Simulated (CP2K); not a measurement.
# One shape, several levels: CH6OSn (Sn(OMe)H3)

Aim: a comparison of 3 runs (GFN2-xTB, GFN0-xTB, GFN1-xTB) of CH6OSn (Sn(OMe)H3). 

The calculation is run with CP2K 2026.2.

3 further runs of the same task are left out: 3 set aside as unsound or not needed.

**1. Starting point**

The species is CH6OSn (9 atoms), meant as a singlet with charge 0. As SMILES, `[H][Sn]([H])([H])[O]C`. Geometry: a GFN2-xTB relaxation, a rough one for these elements and not checked as a minimum.

Bond lengths: Sn1–O2 1.962 Å, O2–C3 1.399 Å, C3–H4 1.093 Å, C3–H5 1.090 Å, C3–H6 1.093 Å, Sn1–H7 1.675 Å, Sn1–H8 1.647 Å, Sn1–H9 1.675 Å. Some angles: Sn1–O2–C3 127.1°, O2–Sn1–H7 109.9°, O2–Sn1–H8 97.7°, O2–Sn1–H9 109.7°, O2–C3–H4 112.3°, O2–C3–H5 106.6°, O2–C3–H6 112.1°, H7–Sn1–H8 114.7°, H7–Sn1–H9 109.4°, H8–Sn1–H9 114.7°.

**2. Energy and forces at GFN2-xTB (run 1)**

File mol.inp:

```
&GLOBAL
 PROJECT mol
 RUN_TYPE ENERGY_FORCE
 PRINT_LEVEL MEDIUM
&END

&FORCE_EVAL
 METHOD QS
 &DFT
  ! Quickstep
  &QS
   METHOD XTB
   EPS_DEFAULT 1.0E-10
   &XTB
    GFN_TYPE TBLITE
    &TBLITE
     METHOD GFN2
    &END
    CHECK_ATOMIC_CHARGES F
   &END
  &END
  ! no periodic images
  &POISSON
   PERIODIC NONE
   POISSON_SOLVER ANALYTIC
  &END
  &SCF
   SCF_GUESS ATOMIC
   EPS_SCF 1.0E-07
   MAX_SCF 150
   ADDED_MOS 2
   &DIAGONALIZATION
    ALGORITHM STANDARD
   &END
   &MIXING
    METHOD DIRECT_P_MIXING
    ALPHA 0.4
   &END
  &END
  &PRINT
   &MOMENTS
    PERIODIC F
    REFERENCE COM
    MAX_MOMENT 1
   &END
   &MO ON
    ENERGIES T
    OCCUPATION_NUMBERS T
    NDIGITS 6
    &EACH
     QS_SCF 0
    &END
    ADD_LAST NUMERIC
   &END
   &HIRSHFELD OFF
   &END
  &END
 &END
 &SUBSYS
  ! vacuum box
  &CELL
   ABC 10.6 11.5 12.4
   PERIODIC NONE
  &END
  &COORD
   Sn    -0.368890     0.586220    -1.346660
   O     -0.283060     0.457290     0.609050
   C      0.341520    -0.542080     1.363310
   H     -0.076510    -1.532100     1.165880
   H      0.170730    -0.294040     2.410880
   H      1.419060    -0.578360     1.184350
   H      1.178950     0.645770    -1.983380
   H     -1.206480     2.001750    -1.437580
   H     -1.175310    -0.744450    -1.965840
  &END
  &TOPOLOGY
   &CENTER_COORDINATES
   &END
  &END
 &END
 &PRINT
  &FORCES ON
  &END
 &END
&END
```

Command:

```
$ OMP_NUM_THREADS=1 cp2k.psmp -i mol.inp > mol.out 2>&1
```

The program printed:

```text
CP2K| version string:                                       CP2K version 2026.2
[...]
 GLOBAL| Method name                                                        CP2K
[...]
 GLOBAL| Run type                                                   ENERGY_FORCE
[...]
                             - Atoms:                                          9
[...]
                             - Spherical basis functions:                     23
[...]
 Number of electrons:                                                         20
[...]
  *** SCF run converged in    24 steps ***
[...]
  Fermi energy:                                                -0.22162713817459
[...]
 TB_DIPOLE| Moment [Debye]          0.17755936      -0.28941114      -1.94699571
 TB_DIPOLE| Derivative [a.u.]       0.00000000       0.00000000       0.00000000
[...]
 ENERGY| Total FORCE_EVAL ( QS ) energy [hartree]            -11.326020112066558
 FORCES| Atomic forces [hartree/bohr]
 FORCES|   Atom     x               y               z               |f|
 FORCES|      1 -1.74740646E-04  1.34454784E-04  3.80920400E-06   2.20515062E-04
 FORCES|      2  9.68048597E-05 -1.02527627E-04  4.71898885E-05   1.48694253E-04
 FORCES|      3  1.72490288E-04  1.43591055E-04 -1.77767219E-04   2.86308356E-04
 FORCES|      4 -5.32907295E-05  9.80597372E-05  3.72213538E-06   1.11666773E-04
 FORCES|      5 -1.52757516E-05 -4.60286988E-05  1.63989847E-04   1.71010700E-04
 FORCES|      6 -1.53929625E-04 -9.17815709E-05  2.71870037E-05   1.81265880E-04
 FORCES|      7  7.58119253E-05  9.66490685E-05 -1.26523644E-05   1.23485112E-04
 FORCES|      8  8.86317945E-05 -2.27127739E-04 -3.33322613E-05   2.46076502E-04
 FORCES|      9 -3.65021151E-05 -5.28900756E-06 -2.21462338E-05   4.30213165E-05
 FORCES| Sum     6.67733013E-17 -6.57297567E-19  4.59972772E-17
 FORCES| Total atomic force                                       8.10854815E-17
[...]
```

Wall time 0.54 s (1 thread of Arm Neoverse N1, shared host); peak memory 0.14 GiB.

**3. Energy and gradient at GFN0-xTB (run 2)**

File run.inp:

```
&GLOBAL
   PROJECT_NAME run
   RUN_TYPE ENERGY_FORCE
   PRINT_LEVEL MEDIUM
&END GLOBAL

&FORCE_EVAL
   METHOD Quickstep
   &DFT
      &QS
         METHOD XTB
         EPS_DEFAULT 1.0E-10
         &XTB
            GFN_TYPE 0
            CHECK_ATOMIC_CHARGES F
         &END XTB
      &END QS
      &POISSON
         PERIODIC NONE
         POISSON_SOLVER ANALYTIC
      &END POISSON
      &SCF
         SCF_GUESS ATOMIC
         EPS_SCF 1.0E-06
         MAX_SCF 150
         ADDED_MOS 4
         &DIAGONALIZATION
            ALGORITHM STANDARD
         &END DIAGONALIZATION
         &MIXING
            METHOD DIRECT_P_MIXING
            ALPHA 0.4
         &END MIXING
         &SMEAR ON
            METHOD FERMI_DIRAC
            ELECTRONIC_TEMPERATURE [K] 300
         &END SMEAR
      &END SCF
      &PRINT
         &MOMENTS
            PERIODIC F
            REFERENCE COM
            MAX_MOMENT 1
         &END MOMENTS
         &MO ON
            ENERGIES T
            OCCUPATION_NUMBERS T
            NDIGITS 6
            &EACH
               QS_SCF 0
            &END EACH
            ADD_LAST NUMERIC
         &END MO
         &HIRSHFELD OFF
         &END HIRSHFELD
      &END PRINT
   &END DFT
   &SUBSYS
      &CELL
         ABC 12.6 13.5 14.4
         PERIODIC NONE
      &END CELL
      &COORD
         Sn     5.824820     7.101395     5.639590
         O      5.910650     6.972465     7.595300
         C      6.535230     5.973095     8.349560
         H      6.117200     4.983075     8.152130
         H      6.364440     6.221135     9.397130
         H      7.612770     5.936815     8.170600
         H      7.372660     7.160945     5.002870
         H      4.987230     8.516925     5.548670
         H      5.018400     5.770725     5.020410
      &END COORD
   &END SUBSYS
   &PRINT
      &FORCES ON
      &END FORCES
   &END PRINT
&END FORCE_EVAL
```

Command:

```
$ OMP_NUM_THREADS=1 cp2k.psmp -i run.inp > run.out 2>&1
```

The program printed:

```text
CP2K| version string:                                       CP2K version 2026.2
[...]
 GLOBAL| Method name                                                        CP2K
[...]
 GLOBAL| Run type                                                   ENERGY_FORCE
[...]
                             - Atoms:                                          9
[...]
                             - Spherical basis functions:                     29
[...]
 Number of electrons:                                                         20
[...]
  Fermi energy:                                                -0.21635578782227
[...]
 TB_DIPOLE| Moment [Debye]          0.21339135      -0.34350029      -1.52350996
 TB_DIPOLE| Derivative [a.u.]       0.00000000       0.00000000       0.00000000
[...]
 ENERGY| Total FORCE_EVAL ( QS ) energy [hartree]            -11.109864012589826
 FORCES| Atomic forces [hartree/bohr]
 FORCES|   Atom     x               y               z               |f|
 FORCES|      1  5.25442367E-03 -8.62860733E-03  1.36140121E-02   1.69529690E-02
 FORCES|      2 -8.67478088E-03  1.38382137E-02 -1.65561791E-02   2.32562905E-02
 FORCES|      3  3.90673396E-03 -5.88510032E-03  1.36883433E-03   7.19518474E-03
 FORCES|      4 -5.44052583E-05 -4.09828119E-03  2.30587025E-04   4.10512350E-03
 FORCES|      5  2.60106333E-04 -5.76989856E-04  5.51786475E-03   5.55404393E-03
 FORCES|      6  3.64347813E-03 -1.82895075E-03  3.06045544E-04   4.08823405E-03
 FORCES|      7 -5.62958360E-03  1.23824684E-03 -2.53050078E-04   5.76970546E-03
 FORCES|      8 -3.49000133E-04  4.63858895E-04 -3.89652654E-03   3.93952856E-03
 FORCES|      9  1.64302777E-03  5.47760999E-03 -3.31587991E-04   5.72832454E-03
 FORCES| Sum     1.16443313E-16 -6.76542156E-17  1.32272665E-17
 FORCES| Total atomic force                                       1.35318508E-16
[...]
```

It took 0.45 s on 1 thread of Arm Neoverse N1, shared host; peak memory 0.14 GiB.

**4. Energy and gradient at GFN1-xTB (run 3)**

File qs.inp:

```
&GLOBAL
   PROJECT_NAME qs
   RUN_TYPE ENERGY_FORCE
   PRINT_LEVEL MEDIUM
&END GLOBAL
&FORCE_EVAL
   METHOD QS
   &DFT
      &QS
         METHOD XTB
         EPS_DEFAULT 1.0E-10
         &XTB
            GFN_TYPE 1
            CHECK_ATOMIC_CHARGES F
         &END XTB
      &END QS
      &POISSON
         PERIODIC NONE
         POISSON_SOLVER ANALYTIC
      &END POISSON
      &SCF
         SCF_GUESS ATOMIC
         EPS_SCF 1.0E-07
         MAX_SCF 150
         ADDED_MOS 8
         &DIAGONALIZATION
            ALGORITHM STANDARD
         &END DIAGONALIZATION
         &MIXING
            METHOD DIRECT_P_MIXING
            ALPHA 0.4
         &END MIXING
         &SMEAR ON
            METHOD FERMI_DIRAC
            ELECTRONIC_TEMPERATURE [K] 300
         &END SMEAR
      &END SCF
      # extra output
      &PRINT
         &MOMENTS
            PERIODIC F
            REFERENCE COM
            MAX_MOMENT 1
         &END MOMENTS
         &MO ON
            ENERGIES T
            OCCUPATION_NUMBERS T
            NDIGITS 6
            &EACH
               QS_SCF 0
            &END EACH
            ADD_LAST NUMERIC
         &END MO
         &HIRSHFELD OFF
         &END HIRSHFELD
      &END PRINT
   &END DFT
   &SUBSYS
      &CELL
         ABC 14.6 15.5 16.4
         PERIODIC NONE
      &END CELL
      &COORD
         SCALED T
         Sn   0.46745342   0.52267065   0.40485305
         O    0.47333219   0.51435258   0.52410366
         C    0.51611164   0.44987710   0.57009512
         H    0.48747945   0.38600484   0.55805671
         H    0.50441370   0.46587968   0.63397134
         H    0.58991575   0.44753645   0.55918293
         H    0.57346986   0.52651258   0.36602866
         H    0.41008425   0.61399516   0.39930915
         H    0.41221918   0.43682097   0.36709817
      &END COORD
   &END SUBSYS
   # extra output
   &PRINT
      &FORCES ON
      &END FORCES
   &END PRINT
&END FORCE_EVAL
```

Command:

```
$ OMP_NUM_THREADS=1 cp2k.psmp qs.inp > qs.out
```

The program printed:

```text
CP2K| version string:                                       CP2K version 2026.2
[...]
 GLOBAL| Method name                                                        CP2K
[...]
 GLOBAL| Run type                                                   ENERGY_FORCE
[...]
                             - Atoms:                                          9
[...]
                             - Spherical basis functions:                     29
[...]
 Number of electrons:                                                         20
[...]
     1 P_Mix/Diag. 0.40E+00    0.0     1.02240608       -12.3756348412 -1.24E+01
[...]
    20 DIIS/Diag.  0.68E-07    0.0     0.00000007       -12.5215298203 -2.13E-14
  *** SCF run converged in    20 steps ***
[...]
  Fermi energy:                                                -0.21680641400552
[...]
 TB_DIPOLE| Moment [Debye]          0.39004600      -0.62933700      -2.00057039
 TB_DIPOLE| Derivative [a.u.]       0.00000000       0.00000000       0.00000000
[...]
 ENERGY| Total FORCE_EVAL ( QS ) energy [hartree]            -12.521529820285171
 FORCES| Atomic forces [hartree/bohr]
 FORCES|   Atom     x               y               z               |f|
 FORCES|      1 -8.18781003E-04  9.71225652E-04 -9.23161302E-03   9.31860293E-03
 FORCES|      2  3.17800553E-03 -5.22174820E-03 -1.14672741E-02   1.29947970E-02
 FORCES|      3 -3.60493290E-03  6.28745362E-03  3.53622873E-03   8.06427479E-03
 FORCES|      4 -1.36044459E-03 -2.27187086E-03 -1.26863332E-03   2.93626245E-03
 FORCES|      5  1.08086102E-03 -1.89542329E-03  6.60072807E-03   6.95201417E-03
 FORCES|      6  2.59903634E-03  8.82940805E-05 -1.10411585E-03   2.82521814E-03
 FORCES|      7 -4.90763190E-03  3.12656908E-04  5.53473003E-03   7.40377213E-03
 FORCES|      8  1.63762504E-03 -2.76195951E-03  1.95060124E-03   3.75700430E-03
 FORCES|      9  2.19626247E-03  4.49137158E-03  5.44934821E-03   7.39536229E-03
 FORCES| Sum    -2.81892565E-17 -1.51788304E-16  6.24500451E-17
 FORCES| Total atomic force                                       1.66536277E-16
[...]
```

Wall time 0.61 s (1 thread of Arm Neoverse N1, shared host); peak memory 0.15 GiB.

**5. All runs side by side**

```
run     level  SCF convergence threshold                cell  energy (Eh)  dipole moment (D)  HOMO energy (eV)  LUMO energy (eV)  wall time
  1  GFN2-xTB                      1e-07  (10.6, 11.5, 12.4)   -11.326020               1.98            -11.18             -5.13     0.54 s
  2  GFN0-xTB                      1e-06  (12.6, 13.5, 14.4)   -11.109864               1.58            -11.37             -4.99     0.45 s
  3  GFN1-xTB                      1e-07  (14.6, 15.5, 16.4)   -12.521530               2.13            -11.95             -5.00     0.61 s
```

**6. What came out**

| quantity | value |
| --- | --- |
| run 3: total energy | -12.52153 Eh |
| run 3: dipole moment (from atomic charges alone) | 2.13 D |
| run 3: HOMO energy | -11.95 eV |
| run 3: LUMO energy | -5.00 eV |
| run 3: HOMO–LUMO gap | 6.95 eV |
| run 3: dispersion energy | -5.61 kJ/mol |
| run 3: largest force on an atom | 0.668 eV/Å |

In words: The dipole moment (its size) runs from 1.58 D (GFN0-xTB) to 2.13 D (GFN1-xTB). The HOMO–LUMO gap runs from 6.04 eV (GFN2-xTB) to 6.95 eV (GFN1-xTB). Force-field and semi-empirical energies have zeros of their own, so their totals don't compare. All runs together took 1.6 s, the longest 0.61 s.
